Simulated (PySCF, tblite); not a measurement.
# C8H5F3O2: deprotonation, NMR shifts

Wanted: deprotonation, NMR shifts for C8H5F3O2 (`O=C(O)c1ccc(C(F)(F)F)cc1`).

Programs: tblite 0.8.0 and PySCF 2.14.0, with routines of our own; each step states its level. All values are computed. Atoms count from 0.

### Step 1. The starting structure

18 atoms, charge 0, multiplicity 1; geometry from: start built from the parent or by distance geometry.

### Step 2. Geometry optimisation with GFN2-xTB

Job settings and geometry (Å):

```
{"job": {"kind": "relax", "xc": "GFN2-xTB", "basis": "xTB"}, "charge": 0, "multiplicity": 1}
O      3.376900    -0.718700    -0.827500
C      2.762500     0.080400    -0.040700
O      3.435500     0.930700     0.827900
C      1.292100    -0.000200    -0.071400
C      0.653000    -0.897500    -0.894400
C     -0.734700    -0.962400    -0.931700
C     -1.452600    -0.131300    -0.085000
C     -2.949000    -0.168300    -0.054700
F     -3.427900    -1.390800    -0.511400
F     -3.416400     0.143800     1.200600
F     -3.472500     0.789300    -0.924100
C     -0.816000     0.746700     0.792200
C      0.581000     0.817900     0.820700
H      4.406600     1.082600     0.926600
H      1.194800    -1.535500    -1.582900
H     -1.211700    -1.651100    -1.576100
H     -1.367300     1.405200     1.460500
H      1.128200     1.471900     1.448100
```

The run is started by

```bash
$ OMP_NUM_THREADS=1 python redox_run.py task.json out
```

One launch serves the whole session: the jobs run in the order shown.

What it wrote:

```text
step      E/eV     max force
  0   -1142.60103    5.333
  1   -1142.92340    5.360
  2   -1143.15923    1.445
  3   -1143.25823    1.058
  4   -1143.37401    0.708
  5   -1143.42169    0.480
  6   -1143.45156    0.333
  7   -1143.46132    0.228
  8   -1143.46620    0.125
  9   -1143.46801    0.092
 10   -1143.46920    0.078
 11   -1143.47021    0.099
 12   -1143.47100    0.066
 13   -1143.47135    0.039
 14   -1143.47150    0.024
 15   -1143.47161    0.026
 16   -1143.47173    0.027
 17   -1143.47186    0.030
 18   -1143.47200    0.029
 19   -1143.47216    0.035
 20   -1143.47234    0.032
 21   -1143.47248    0.024
 22   -1143.47256    0.021
 23   -1143.47263    0.018
 24   -1143.47271    0.020
 25   -1143.47278    0.021
 26   -1143.47283    0.015
 27   -1143.47285    0.012
 28   -1143.47287    0.010
```

Step by step:

```csv
step,energy from step 0 (eV),largest force (eV/Å)
0,0.0000,5.3330
1,-0.3224,5.3604
2,-0.5582,1.4453
3,-0.6572,1.0575
4,-0.7730,0.7082
5,-0.8207,0.4804
6,-0.8505,0.3327
7,-0.8603,0.2282
8,-0.8652,0.1255
9,-0.8670,0.0921
10,-0.8682,0.0780
11,-0.8692,0.0991
12,-0.8700,0.0659
13,-0.8703,0.0388
14,-0.8705,0.0241
15,-0.8706,0.0265
16,-0.8707,0.0266
17,-0.8708,0.0297
18,-0.8710,0.0292
19,-0.8711,0.0348
20,-0.8713,0.0316
21,-0.8714,0.0244
22,-0.8715,0.0210
23,-0.8716,0.0181
24,-0.8717,0.0196
25,-0.8718,0.0210
26,-0.8718,0.0146
27,-0.8718,0.0120
28,-0.8718,0.0098
```

Close pairs (by a distance rule), those that changed most:

```csv
bond,before (Å),after (Å),change (Å)
O0–C1,1.279,1.204,-0.075
C1–O2,1.389,1.339,-0.051
C7–F8,1.390,1.340,-0.050
C7–F10,1.395,1.348,-0.048
C7–F9,1.375,1.342,-0.034
C5–H15,1.057,1.079,+0.022
C12–H17,1.059,1.078,+0.020
C3–C4,1.375,1.393,+0.018
```

The end geometry stands in the next job.

### Step 3. Infrared spectrum with GFN2-xTB

Job settings and geometry (Å):

```
{"job": {"kind": "ir", "xc": "GFN2-xTB", "basis": "xTB"}, "charge": 0, "multiplicity": 1}
O      3.489735    -0.645243    -0.769744
C      2.804762     0.041390    -0.056485
O      3.323070     0.922537     0.807924
C      1.318908     0.007198    -0.036027
C      0.667411    -0.875367    -0.894240
C     -0.712131    -0.941903    -0.904387
C     -1.437846    -0.123488    -0.047416
C     -2.941033    -0.163466    -0.069519
F     -3.426210    -1.345529    -0.473419
F     -3.483537     0.083286     1.132466
F     -3.452287     0.760369    -0.907148
C     -0.796451     0.766000     0.805977
C      0.583823     0.830544     0.812254
H      4.291760     0.906816     0.756890
H      1.260561    -1.499830    -1.544554
H     -1.225683    -1.622538    -1.565693
H     -1.378115     1.396993     1.460188
H      1.095744     1.514866     1.469619
```

What it wrote:

```text
mode    cm-1     km/mol
  1       8.4      0.51
  2      44.8      1.70
  3      63.1      1.94
  4     126.2      2.62
  5     173.7      0.91
  6     211.4      1.90
  7     250.0      2.05
  8     324.3      2.64
  9     362.2      0.92
 10     367.9      4.73
 11     440.4      0.63
 12     448.4     34.67
 13     485.2     10.11
 14     525.5      4.42
 15     541.0     26.07
 16     601.2      0.67
 17     607.2     43.62
 18     610.8      7.45
 19     677.6    121.61
 20     695.4     52.26
 21     737.2     81.55
 22     803.7     18.62
 23     834.1     16.41
 24     876.4      0.11
 25     921.7      0.05
 26     930.3      0.01
 27     992.1     55.69
 28    1034.4    306.37
 29    1069.4    209.58
 30    1074.4    168.09
 31    1116.7    146.32
 32    1137.3      9.30
 33    1145.3    126.88
 34    1190.0      0.08
 35    1243.4    349.69
 36    1262.3      4.93
 37    1284.0     50.81
 38    1329.2      3.67
 39    1406.0     13.24
 40    1470.0     28.92
 41    1582.1      0.53
 42    1593.7      3.41
 43    1764.6    437.52
 44    3099.8      0.62
 45    3101.6      2.65
 46    3108.4      3.24
 47    3116.6      3.23
 48    3450.8     51.51
ZPE 300.503  H(298)-E 332.837  G(298)-E 201.555 kJ/mol  S 440.32 J/(mol K)
```

Which atoms move in the most intense modes:

```csv
cm⁻¹,km/mol,atoms
678,121.6,"H13 21 %, C6 19 %, C1 14 %"
1034,306.4,"C7 72 %, F10 18 %"
1069,209.6,"C7 60 %, F9 17 %"
1074,168.1,"C7 41 %, F8 16 %"
1117,146.3,"O2 31 %, C1 19 %"
1145,126.9,"H13 41 %, H17 21 %, C3 13 %"
1243,349.7,"C7 26 %, C6 20 %, C1 14 %, H15 10 %"
1765,437.5,"C1 62 %, O0 35 %"
```

### Step 4. Geometry optimisation at PBE0-D3(BJ)/ma-def2-SVP

The job, as its differences from that of step 3:

```diff
@@ -1,2 +1,2 @@
-{"job": {"kind": "ir", "xc": "GFN2-xTB", "basis": "xTB"}, "charge": 0, "multiplicity": 1}
+{"job": {"xc": "PBE0", "basis": "ma-def2-SVP", "d3": "d3bj", "grid": 1, "kind": "geom"}, "charge": 0, "multiplicity": 1}
 O      3.489735    -0.645243    -0.769744
```

What it wrote:

```text
step   0  E = -756.56486859  max force = 0.013318
step   1  E = -756.56599544  max force = 0.005421
step   2  E = -756.56610325  max force = 0.001642
step   3  E = -756.56566401  max force = 0.012464
step   4  E = -756.56603024  max force = 0.008151
step   5  E = -756.56618456  max force = 0.000761
step   6  E = -756.56614530  max force = 0.002098
step   7  E = -756.56618160  max force = 0.000274
step   8  E = -756.56619519  max force = 0.000432
optimisation converged
```

It took 5 min on 1 thread of Intel Xeon Platinum 8488C, shared host; peak memory 1.6 GiB.

Along the way: (the energy doesn't fall at every step)

```csv
step,energy from step 0 (eV),largest force component (eV/Å)
0,0.0000,0.6848
1,-0.0307,0.2788
2,-0.0336,0.0844
3,-0.0216,0.6409
4,-0.0316,0.4191
5,-0.0358,0.0391
6,-0.0347,0.1079
7,-0.0357,0.0141
8,-0.0361,0.0222
```

Distances of close pairs at the start and the end, largest changes first:

```csv
bond,before (Å),after (Å),change (Å)
C5–H15,1.079,1.092,+0.013
C12–H17,1.078,1.091,+0.012
C4–H14,1.079,1.092,+0.012
C11–H16,1.079,1.091,+0.012
C11–C12,1.382,1.392,+0.010
C5–C6,1.390,1.398,+0.008
C4–C5,1.381,1.388,+0.007
C3–C4,1.393,1.399,+0.006
```

The next job starts from the end point, and lists it.

```csv
at the end point,value
point group (found at 0.08 Å tolerance),C1
"rotational constants (GHz, main isotopes)","2.314, 0.374, 0.341"
dipole moment (D),2.22
```

### Step 5. Single point (C₈H₅F₃O₂): wB97X-D3(BJ)/ma-def2-SVP

Geometry: PBE0-D3(BJ)/ma-def2-SVP.

Job settings and geometry (Å):

```
{"job": {"kind": "sp", "xc": "wB97X", "basis": "ma-def2-SVP", "d3": "d3bj", "grid": 2}, "charge": 0, "multiplicity": 1}
O      3.530111    -0.669853    -0.520394
C      2.807046     0.021104     0.152810
O      3.276557     0.890461     1.057602
C      1.321720     0.005417     0.073406
C      0.723978    -0.870354    -0.839494
C     -0.658875    -0.921892    -0.949291
C     -1.447520    -0.095678    -0.143448
C     -2.944260    -0.138321    -0.304667
F     -3.398217    -1.397186    -0.353172
F     -3.575771     0.477143     0.698412
F     -3.328546     0.458832    -1.443313
C     -0.857937     0.780062     0.767479
C      0.529038     0.829403     0.876843
H      4.243044     0.830839     1.036867
H      1.364420    -1.505608    -1.454190
H     -1.130295    -1.606677    -1.656910
H     -1.482812     1.418294     1.393549
H      1.001887     1.507820     1.587924
```

What it wrote:

```text
coarse grid: 17224 points
cycle   1  E = -757.0814481535  dE =  3.082e+00  |g| = 1.271e+00  |ddm| = 1.295e+01
cycle   2  E = -757.0342188534  dE =  4.723e-02  |g| = 1.483e+00  |ddm| = 8.082e+00
cycle   3  E = -757.4020378016  dE = -3.678e-01  |g| = 1.622e-01  |ddm| = 5.599e+00
cycle   4  E = -757.4061324751  dE = -4.095e-03  |g| = 8.198e-02  |ddm| = 7.083e-01
cycle   5  E = -757.4074007172  dE = -1.268e-03  |g| = 1.597e-02  |ddm| = 2.444e-01
cycle   6  E = -757.4074611606  dE = -6.044e-05  |g| = 4.093e-03  |ddm| = 6.734e-02
cycle   7  E = -757.4074673578  dE = -6.197e-06  |g| = 1.467e-03  |ddm| = 2.464e-02
final grid: 173752 points
cycle   8  E = -757.5280899383  dE = -3.915e-05  |g| = 7.091e-03  |ddm| = 1.998e-01
cycle   9  E = -757.5280892608  dE =  6.775e-07  |g| = 7.685e-03  |ddm| = 3.244e-02
cycle  10  E = -757.5280990096  dE = -9.749e-06  |g| = 8.345e-04  |ddm| = 1.532e-02
cycle  11  E = -757.5280991367  dE = -1.271e-07  |g| = 3.440e-04  |ddm| = 2.435e-03
cycle  12  E = -757.5280991651  dE = -2.846e-08  |g| = 9.413e-05  |ddm| = 1.416e-03
cycle  13  E = -757.5280991684  dE = -3.265e-09  |g| = 3.165e-05  |ddm| = 3.415e-04
converged SCF energy = -757.5280991684
```

Run time: 31 s. Hardware: 1 thread of Intel Xeon Platinum 8488C, shared host; peak memory 1.3 GiB.

### Step 6. Relaxing the molecule with GFN2-xTB

This step treats C₈H₄F₃O₂−, `O=C([O-])c1ccc(C(F)(F)F)cc1`.

Job settings and geometry (Å):

```
{"job": {"kind": "relax", "xc": "GFN2-xTB", "basis": "xTB"}, "charge": -1, "multiplicity": 1}
O      3.546400    -0.676000    -0.525700
C      2.796300     0.029800     0.129800
O      3.294000     0.882800     1.060800
C      1.319200     0.020000     0.052800
C      0.720800    -0.874200    -0.828200
C     -0.669900    -0.923600    -0.958100
C     -1.447100    -0.089800    -0.154500
C     -2.932800    -0.129300    -0.299600
F     -3.389200    -1.404000    -0.354400
F     -3.585100     0.474500     0.703700
F     -3.335500     0.454900    -1.450200
C     -0.866400     0.773300     0.767400
C      0.517900     0.831700     0.893400
H      1.371800    -1.507500    -1.463100
H     -1.137800    -1.589800    -1.656400
H     -1.489200     1.420200     1.414600
H      1.003100     1.514000     1.590900
```

What it wrote:

```text
step      E/eV     max force
  0   -1135.62000    6.417
  1   -1136.02953    3.123
  2   -1136.11990    1.006
  3   -1136.14142    0.402
  4   -1136.15518    0.214
  5   -1136.15804    0.187
  6   -1136.16110    0.117
  7   -1136.16245    0.079
  8   -1136.16320    0.072
  9   -1136.16372    0.057
 10   -1136.16406    0.051
 11   -1136.16435    0.044
 12   -1136.16454    0.032
 13   -1136.16464    0.024
 14   -1136.16470    0.021
 15   -1136.16474    0.021
 16   -1136.16479    0.017
 17   -1136.16483    0.018
 18   -1136.16486    0.017
 19   -1136.16488    0.014
 20   -1136.16491    0.013
 21   -1136.16494    0.013
 22   -1136.16496    0.009
```

Along the way:

```csv
step,energy from step 0 (eV),largest force (eV/Å)
0,0.0000,6.4173
1,-0.4095,3.1229
2,-0.4999,1.0059
3,-0.5214,0.4025
4,-0.5352,0.2142
5,-0.5380,0.1873
6,-0.5411,0.1170
7,-0.5425,0.0787
8,-0.5432,0.0723
9,-0.5437,0.0567
10,-0.5441,0.0513
11,-0.5444,0.0443
12,-0.5445,0.0318
13,-0.5446,0.0242
14,-0.5447,0.0212
15,-0.5447,0.0206
16,-0.5448,0.0168
17,-0.5448,0.0180
18,-0.5449,0.0170
19,-0.5449,0.0140
20,-0.5449,0.0127
21,-0.5449,0.0130
22,-0.5450,0.0087
```

Close pairs (by a distance rule), those that changed most:

```csv
bond,before (Å),after (Å),change (Å)
C1–O2,1.357,1.236,-0.122
C1–C3,1.479,1.577,+0.098
C3–C12,1.417,1.389,-0.028
C4–H13,1.108,1.081,-0.027
C11–H15,1.107,1.082,-0.025
C4–C5,1.398,1.381,-0.017
O0–C1,1.221,1.235,+0.014
C11–C12,1.391,1.382,-0.010
```

The final coordinates are the input of the step that follows.

### Step 7. Vibrational analysis with GFN2-xTB

Job settings and geometry (Å):

```
{"job": {"kind": "ir", "xc": "GFN2-xTB", "basis": "xTB"}, "charge": -1, "multiplicity": 1}
O      3.501080    -0.691303    -0.553813
C      2.889188     0.070580     0.201962
O      3.308157     0.874906     1.041042
C      1.318381     0.007385     0.075498
C      0.716462    -0.856518    -0.830977
C     -0.658403    -0.911053    -0.948500
C     -1.446470    -0.091591    -0.143822
C     -2.928745    -0.142414    -0.300843
F     -3.421257    -1.401317    -0.358346
F     -3.612796     0.464144     0.688655
F     -3.364777     0.449140    -1.443334
C     -0.857527     0.779295     0.766858
C      0.519640     0.819473     0.869651
H      1.356987    -1.478947    -1.439588
H     -1.133879    -1.580989    -1.652831
H     -1.479580     1.412199     1.385035
H      1.010067     1.484037     1.566678
```

What it wrote:

```text
mode    cm-1     km/mol
  1       6.5      0.13
  2      30.1      0.01
  3      61.5     12.05
  4     118.1      7.01
  5     163.9      1.27
  6     198.9      0.08
  7     240.6      0.02
  8     314.5      0.60
  9     345.6      0.12
 10     366.9      4.67
 11     436.2     16.00
 12     438.4      9.11
 13     497.4      0.33
 14     526.4      1.65
 15     540.9      2.30
 16     599.3      0.69
 17     627.6      8.13
 18     647.5     24.13
 19     712.8    111.88
 20     741.0     59.92
 21     776.7    160.51
 22     816.9      2.57
 23     868.3      0.28
 24     919.5      0.11
 25     934.2      0.06
 26     982.4    119.57
 27     992.3    234.52
 28    1033.3    233.06
 29    1066.7    105.94
 30    1115.3     86.54
 31    1117.1     27.30
 32    1184.4     10.65
 33    1246.9    122.72
 34    1261.2      4.01
 35    1279.7    434.30
 36    1338.1      0.39
 37    1402.6      1.86
 38    1463.5      3.31
 39    1577.2     18.68
 40    1581.8      0.74
 41    1783.8    501.96
 42    3054.0     47.46
 43    3061.3     36.75
 44    3081.1     15.07
 45    3081.8     18.86
ZPE 266.971  H(298)-E 299.270  G(298)-E 167.137 kJ/mol  S 443.18 J/(mol K)
```

The strongest bands and the atoms that carry them (share of the mass-weighted mode):

```csv
cm⁻¹,km/mol,atoms
713,111.9,"C1 23 %, O2 17 %, O0 17 %"
777,160.5,C1 19 %
982,119.6,"C7 29 %, C12 14 %, C4 13 %, F10 12 %"
992,234.5,C7 53 %
1033,233.1,"C7 71 %, F8 10 %"
1247,122.7,"C7 37 %, C6 31 %"
1280,434.3,"O2 33 %, O0 33 %, C1 29 %"
1784,502.0,"C1 70 %, O0 15 %, O2 15 %"
```

### Step 8. Optimising the geometry at PBE0-D3(BJ)/ma-def2-SVP

This step treats C8H4F3O2−, `O=C([O-])c1ccc(C(F)(F)F)cc1`.

The job, as its differences from that of step 7:

```diff
@@ -1,2 +1,2 @@
-{"job": {"kind": "ir", "xc": "GFN2-xTB", "basis": "xTB"}, "charge": -1, "multiplicity": 1}
+{"job": {"xc": "PBE0", "basis": "ma-def2-SVP", "d3": "d3bj", "grid": 1, "kind": "geom"}, "charge": -1, "multiplicity": 1}
 O      3.501080    -0.691303    -0.553813
```

What it wrote:

```text
step   0  E = -756.02521885  max force = 0.018983
step   1  E = -756.02687251  max force = 0.008850
step   2  E = -756.02703690  max force = 0.000796
step   3  E = -756.02705026  max force = 0.000650
step   4  E = -756.02704067  max force = 0.000244
step   5  E = -756.02704796  max force = 0.000152
step   6  E = -756.02704874  max force = 0.000455
step   7  E = -756.02705107  max force = 0.000258
optimisation converged
```

Wall time 4.1 min (1 thread of Intel Xeon Platinum 8488C, shared host); peak memory 1.3 GiB.

Step by step:

```csv
step,energy from step 0 (eV),largest force component (eV/Å)
0,0.0000,0.9761
1,-0.0450,0.4551
2,-0.0495,0.0409
3,-0.0498,0.0334
4,-0.0496,0.0125
5,-0.0498,0.0078
6,-0.0498,0.0234
7,-0.0499,0.0133
```

Close pairs (by a distance rule), those that changed most:

```csv
bond,before (Å),after (Å),change (Å)
C1–C3,1.577,1.548,-0.029
C4–H13,1.081,1.093,+0.012
C12–H16,1.081,1.093,+0.012
O0–C1,1.235,1.247,+0.012
C11–C12,1.382,1.393,+0.011
C5–H14,1.082,1.094,+0.011
C1–O2,1.236,1.247,+0.011
C11–H15,1.082,1.092,+0.011
```

The end geometry stands in the next job.

```csv
at the end point,value
point group (found at 0.08 Å tolerance),C1
"rotational constants (GHz, main isotopes)","2.324, 0.377, 0.344"
```

### Step 9. Single point (C₈H₄F₃O₂−, O=C([O-])c1ccc(C(F)(F)F)cc1): wB97X-D3(BJ)/ma-def2-SVP

Geometry: PBE0-D3(BJ)/ma-def2-SVP.

Job settings and geometry (Å):

```
{"job": {"kind": "sp", "xc": "wB97X", "basis": "ma-def2-SVP", "d3": "d3bj", "grid": 2}, "charge": -1, "multiplicity": 1}
O      3.510263    -0.628461    -0.547953
C      2.871179     0.132066     0.205566
O      3.280156     0.957264     1.045872
C      1.331243     0.039592     0.078990
C      0.739804    -0.839185    -0.834978
C     -0.644129    -0.923597    -0.952825
C     -1.460269    -0.123047    -0.144320
C     -2.943300    -0.189182    -0.309554
F     -3.399100    -1.454835    -0.400739
F     -3.608923     0.385275     0.706005
F     -3.369592     0.431368    -1.434014
C     -0.882231     0.759984     0.772573
C      0.504863     0.833479     0.878288
H      1.412651    -1.449818    -1.442840
H     -1.098895    -1.615104    -1.667511
H     -1.521134     1.381784     1.403784
H      0.997642     1.507293     1.584024
```

What it wrote:

```text
coarse grid: 16600 points
cycle   1  E = -756.4651666837  dE =  2.853e+00  |g| = 1.392e+00  |ddm| = 1.307e+01
cycle   2  E = -756.4174518457  dE =  4.771e-02  |g| = 1.611e+00  |ddm| = 2.763e+01
cycle   3  E = -756.8635969274  dE = -4.461e-01  |g| = 8.098e-02  |ddm| = 1.983e+01
cycle   4  E = -756.8651304911  dE = -1.534e-03  |g| = 4.694e-02  |ddm| = 4.854e-01
cycle   5  E = -756.8656480224  dE = -5.175e-04  |g| = 1.368e-02  |ddm| = 4.574e-01
cycle   6  E = -756.8656951627  dE = -4.714e-05  |g| = 4.726e-03  |ddm| = 5.978e-02
cycle   7  E = -756.8657034823  dE = -8.320e-06  |g| = 1.272e-03  |ddm| = 6.150e-02
final grid: 168384 points
cycle   8  E = -756.9875916459  dE = -3.759e-05  |g| = 7.008e-03  |ddm| = 1.563e-01
cycle   9  E = -756.9875915234  dE =  1.225e-07  |g| = 7.424e-03  |ddm| = 8.238e-02
cycle  10  E = -756.9876008104  dE = -9.287e-06  |g| = 5.667e-04  |ddm| = 5.213e-02
cycle  11  E = -756.9876008875  dE = -7.710e-08  |g| = 2.568e-04  |ddm| = 2.923e-03
cycle  12  E = -756.9876009146  dE = -2.709e-08  |g| = 9.073e-05  |ddm| = 4.320e-03
cycle  13  E = -756.9876009187  dE = -4.079e-09  |g| = 3.363e-05  |ddm| = 1.005e-03
converged SCF energy = -756.9876009187
```

It took 29 s on 1 thread of Intel Xeon Platinum 8488C, shared host; peak memory 1.2 GiB.

### Step 10. Single point (C8H5F3O2): wB97X-D3(BJ)/ma-def2-SVP in water

Geometry: PBE0-D3(BJ)/ma-def2-SVP.

Job settings and geometry (Å):

```
{"job": {"kind": "sp", "xc": "wB97X", "basis": "ma-def2-SVP", "d3": "d3bj", "grid": 2, "solvent": "water"}, "charge": 0, "multiplicity": 1}
O      3.530111    -0.669853    -0.520394
C      2.807046     0.021104     0.152810
O      3.276557     0.890461     1.057602
C      1.321720     0.005417     0.073406
C      0.723978    -0.870354    -0.839494
C     -0.658875    -0.921892    -0.949291
C     -1.447520    -0.095678    -0.143448
C     -2.944260    -0.138321    -0.304667
F     -3.398217    -1.397186    -0.353172
F     -3.575771     0.477143     0.698412
F     -3.328546     0.458832    -1.443313
C     -0.857937     0.780062     0.767479
C      0.529038     0.829403     0.876843
H      4.243044     0.830839     1.036867
H      1.364420    -1.505608    -1.454190
H     -1.130295    -1.606677    -1.656910
H     -1.482812     1.418294     1.393549
H      1.001887     1.507820     1.587924
```

What it wrote:

```text
final grid: 173752 points
cycle   1  E = -757.5408979702  dE = -1.027e-03  |g| = 2.732e-02  |ddm| = 1.150e+00
cycle   2  E = -757.5409390633  dE = -4.109e-05  |g| = 2.859e-02  |ddm| = 2.396e-01
cycle   3  E = -757.5410890452  dE = -1.500e-04  |g| = 4.687e-03  |ddm| = 7.339e-02
cycle   4  E = -757.5410969617  dE = -7.917e-06  |g| = 1.945e-03  |ddm| = 4.453e-02
cycle   5  E = -757.5410982182  dE = -1.257e-06  |g| = 4.893e-04  |ddm| = 1.254e-02
cycle   6  E = -757.5410983089  dE = -9.074e-08  |g| = 1.669e-04  |ddm| = 2.545e-03
cycle   7  E = -757.5410983228  dE = -1.383e-08  |g| = 7.245e-05  |ddm| = 1.623e-03
cycle   8  E = -757.5410983252  dE = -2.398e-09  |g| = 1.551e-05  |ddm| = 6.091e-04
converged SCF energy = -757.5410983252
```

Run time: 30 s. Hardware: 1 thread of Intel Xeon Platinum 8488C, shared host; peak memory 1.6 GiB.

### Step 11. Single point (C8H4F3O2−, O=C([O-])c1ccc(C(F)(F)F)cc1): wB97X-D3(BJ)/ma-def2-SVP in water

Geometry: PBE0-D3(BJ)/ma-def2-SVP.

Job settings and geometry (Å):

```
{"job": {"kind": "sp", "xc": "wB97X", "basis": "ma-def2-SVP", "d3": "d3bj", "grid": 2, "solvent": "water"}, "charge": -1, "multiplicity": 1}
O      3.510263    -0.628461    -0.547953
C      2.871179     0.132066     0.205566
O      3.280156     0.957264     1.045872
C      1.331243     0.039592     0.078990
C      0.739804    -0.839185    -0.834978
C     -0.644129    -0.923597    -0.952825
C     -1.460269    -0.123047    -0.144320
C     -2.943300    -0.189182    -0.309554
F     -3.399100    -1.454835    -0.400739
F     -3.608923     0.385275     0.706005
F     -3.369592     0.431368    -1.434014
C     -0.882231     0.759984     0.772573
C      0.504863     0.833479     0.878288
H      1.412651    -1.449818    -1.442840
H     -1.098895    -1.615104    -1.667511
H     -1.521134     1.381784     1.403784
H      0.997642     1.507293     1.584024
```

What it wrote:

```text
final grid: 168384 points
cycle   1  E = -757.0797974905  dE = -4.433e-03  |g| = 4.233e-02  |ddm| = 6.544e+00
cycle   2  E = -757.0803292551  dE = -5.318e-04  |g| = 3.034e-02  |ddm| = 1.236e+00
cycle   3  E = -757.0805767422  dE = -2.475e-04  |g| = 8.671e-03  |ddm| = 2.610e-01
cycle   4  E = -757.0806236050  dE = -4.686e-05  |g| = 3.003e-03  |ddm| = 2.442e-01
cycle   5  E = -757.0806270365  dE = -3.432e-06  |g| = 8.035e-04  |ddm| = 3.500e-02
cycle   6  E = -757.0806274254  dE = -3.889e-07  |g| = 3.654e-04  |ddm| = 1.829e-02
cycle   7  E = -757.0806274932  dE = -6.779e-08  |g| = 1.041e-04  |ddm| = 6.803e-03
cycle   8  E = -757.0806274999  dE = -6.734e-09  |g| = 4.764e-05  |ddm| = 1.476e-03
converged SCF energy = -757.0806274999
```

Wall time 28 s (1 thread of Intel Xeon Platinum 8488C, shared host); peak memory 1.6 GiB.

(Part 1 of 4 ends here.)
